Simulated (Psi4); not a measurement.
**B2PLYP/def2-SVPD (core potential) run of InHCl2 (SMILES [Cl][InH][Cl])**

Aim: the vertical singlet–triplet gap of InHCl2 at B2PLYP/def2-SVPD (core potential), from 2 runs. 

The calculation is run with Psi4 1.11.

## 1. Starting point

InHCl2 has 4 atoms, charge 0, and is taken as a singlet. SMILES: `[Cl][InH][Cl]`. The coordinates come from a PBE0-D4/def2-TZVP relaxation.

Bond lengths: Cl1–In2 2.312 Å, In2–Cl3 2.312 Å, In2–H4 1.694 Å. Angles: Cl1–In2–Cl3 111.9°, Cl1–In2–H4 124.1°, Cl3–In2–H4 124.1°.

## 2. The energy at B2PLYP/def2-SVPD (core potential)

The input, cl2hin.xyz:

```xyz
4
Cl2HIn
Cl    -1.807300     0.708800    -0.992600
In     0.149700     0.132200     0.095600
Cl     0.538000    -2.146000     0.019800
H      1.175200     1.244600     0.856900
```

The input, job.py:

```python
import psi4

psi4.set_memory(1600000000)
psi4.set_num_threads(1)
psi4.set_output_file('run.log', False)

with open('cl2hin.xyz') as f:
    atoms = ''.join(f.readlines()[2:])
molecule = psi4.geometry('0 1\n' + atoms + 'symmetry c1')

options = {'basis': 'def2-SVPD', 'puream': True, 'e_convergence': 1e-09, 'd_convergence': 1e-08, 'scf_type': 'pk', 'dft_radial_points': 99, 'dft_spherical_points': 590, 'num_frozen_docc': 14}
psi4.set_options(options)

energy_value = psi4.energy('b2plyp', molecule=molecule)
print(f'b2plyp energy: {energy_value:.10f} Eh')
```

Command:

```sh
$ python job.py
```

run.log, shortened:

```text
[...]
    !!!  WARNING: ECP capability is in beta. Please check occupations closely.  !!!
[...]
  Running in c1 symmetry.
[...]
  Nuclear repulsion =  214.953731184277160
[...]
  Multiplicity = 1
[...]
  Nalpha       = 28
  Nbeta        = 28
[...]
    Number of basis functions: 94
[...]
   @RKS iter   1: -1110.17797086508244   -9.32895e-01   4.19606e-03 DIIS/ADIIS
[...]
   @RKS iter  10: -1110.25923991710738   -4.32010e-12   4.22710e-09 DIIS
[...]
    Orbital Energies [Eh]
    ---------------------
    Doubly Occupied:
       1A   -102.882553     2A   -102.882545     3A     -9.913216
       4A     -9.913208     5A     -7.557871     6A     -7.557858
       7A     -7.554034     8A     -7.554026     9A     -7.553447
      10A     -7.553438    11A     -5.034091    12A     -3.380653
      13A     -3.374514    14A     -3.371950    15A     -0.967784
      16A     -0.964191    17A     -0.940114    18A     -0.940089
      19A     -0.936993    20A     -0.900539    21A     -0.881546
      22A     -0.519720    23A     -0.423122    24A     -0.419778
      25A     -0.395376    26A     -0.381460    27A     -0.375369
      28A     -0.373978
[...]
  @RKS Final Energy: -1110.25923991710738
   => Energetics <=
    Nuclear Repulsion Energy =            214.9537311842771601
    One-Electron Energy =               -2034.4105549554165009
    Two-Electron Energy =                 744.3719440504648901
    DFT Exchange-Correlation Energy =     -35.1743601964329216
    Empirical Dispersion Energy =           0.0000000000000000
    VV10 Nonlocal Energy =                  0.0000000000000000
    Total Energy =                      -1110.2592399171073794
[...]
 Multipole Moments:
 ------------------------------------------------------------------------------------
     Multipole            Electronic (a.u.)      Nuclear  (a.u.)        Total (a.u.)
 ------------------------------------------------------------------------------------
 L = 1.  Multiply by 2.5417464519 to convert [e a0] to [Debye]
 Dipole X            :         18.4576708          -17.8102192            0.6474516
 Dipole Y            :         20.0214670          -19.3190719            0.7023951
 Dipole Z            :         13.6952673          -13.2149844            0.4802829
 Magnitude           :                                                    1.0692166
[...]
```

On the terminal:

```text
Memory set to   1.490 GiB by Python driver.
  Threads set to 1 by Python driver.
b2plyp energy: -1110.3856701751 Eh
```

It took 6.6 s on 1 thread of Intel Xeon 6975P-C (Granite Rapids), shared host; peak memory 0.85 GiB.

## 3. The triplet at the same level

The input, input.dat:

```
memory 1.6 GB

molecule {
  0 3
  Cl
  In 1 r2
  Cl 2 r3 1 a3
  H 2 r4 1 a4 3 d4

  r2 = 2.312249
  r3 = 2.312297
  a3 = 111.86315
  r4 = 1.693712
  a4 = 124.07029
  d4 = -179.98745
  units angstrom
  symmetry c1
}

set basis def2-SVPD
set reference uks
set puream true
set e_convergence 1e-09
set d_convergence 1e-08
set scf_type pk
set dft_radial_points 99
set dft_spherical_points 590
set num_frozen_docc 14
set maxiter 200

energy('b2plyp')
```

Command:

```sh
$ psi4 input.dat output.dat -n 1
```

output.dat, shortened:

```text
[...]
    !!!  WARNING: ECP capability is in beta. Please check occupations closely.  !!!
[...]
  Running in c1 symmetry.
[...]
  Nuclear repulsion =  214.953739108903136
[...]
  Multiplicity = 3
[...]
  Nalpha       = 29
  Nbeta        = 27
[...]
    Number of basis functions: 94
[...]
   @UKS iter   1: -1109.92719742249210   -6.49850e-01   4.67471e-03 ADIIS/DIIS
[...]
   @UKS iter  24: -1110.05335047483709   -1.13687e-11   6.04090e-09 DIIS
[...]
   @S^2 Observed:                2.018891814E+00
[...]
    Orbital Energies [Eh]
    ---------------------
    Alpha Occupied:
       1A   -102.896782     2A   -102.896758     3A     -9.928331
       4A     -9.928308     5A     -7.577176     6A     -7.577151
       7A     -7.568665     8A     -7.568638     9A     -7.567153
      10A     -7.567131    11A     -5.016774    12A     -3.359007
      13A     -3.356068    14A     -3.355300    15A     -0.971732
      16A     -0.967066    17A     -0.933829    18A     -0.918463
      19A     -0.916891    20A     -0.900753    21A     -0.890665
      22A     -0.562173    23A     -0.471380    24A     -0.451098
      25A     -0.411229    26A     -0.406177    27A     -0.395494
      28A     -0.393396    29A     -0.173229
    Alpha Virtual:
[...]
  @UKS Final Energy: -1110.05335047483709
   => Energetics <=
    Nuclear Repulsion Energy =            214.9537391089031360
    One-Electron Energy =               -2034.1884143558140750
    Two-Electron Energy =                 744.3483662082760475
    DFT Exchange-Correlation Energy =     -35.1670414362021901
    Empirical Dispersion Energy =           0.0000000000000000
    VV10 Nonlocal Energy =                  0.0000000000000000
    Total Energy =                      -1110.0533504748370888
[...]
 Multipole Moments:
 ------------------------------------------------------------------------------------
     Multipole            Electronic (a.u.)      Nuclear  (a.u.)        Total (a.u.)
 ------------------------------------------------------------------------------------
 L = 1.  Multiply by 2.5417464519 to convert [e a0] to [Debye]
 Dipole X            :         -0.0023917           -0.0004044           -0.0027960
 Dipole Y            :         25.2246622          -24.3643120            0.8603502
 Dipole Z            :         17.0576760          -16.4756311            0.5820449
 Magnitude           :                                                    1.0387428
[...]
```

It took 18 s on 1 thread of Intel Xeon 6975P-C (Granite Rapids), shared host; peak memory 0.85 GiB.

## 4. Results

At B2PLYP/def2-SVPD (core potential), 14 core orbitals frozen:

| quantity | value |
| --- | --- |
| singlet: total energy | -1110.38567 Eh |
| singlet: HOMO energy (SCF part's orbitals) | -10.18 eV |
| singlet: LUMO energy (SCF part's orbitals) | -1.11 eV |
| singlet: HOMO–LUMO gap (SCF part's orbitals) | 9.07 eV |
| triplet: total energy | -1110.18536 Eh |
| triplet: HOMO energy (SCF part's orbitals) (highest over α and β) | -4.71 eV |
| triplet: ⟨S²⟩ | 2.019 |
| vertical energy of the triplet above the singlet | 5.451 eV |

What this shows: At this shape the triplet lies 5.45 eV (526 kJ/mol) above the singlet.
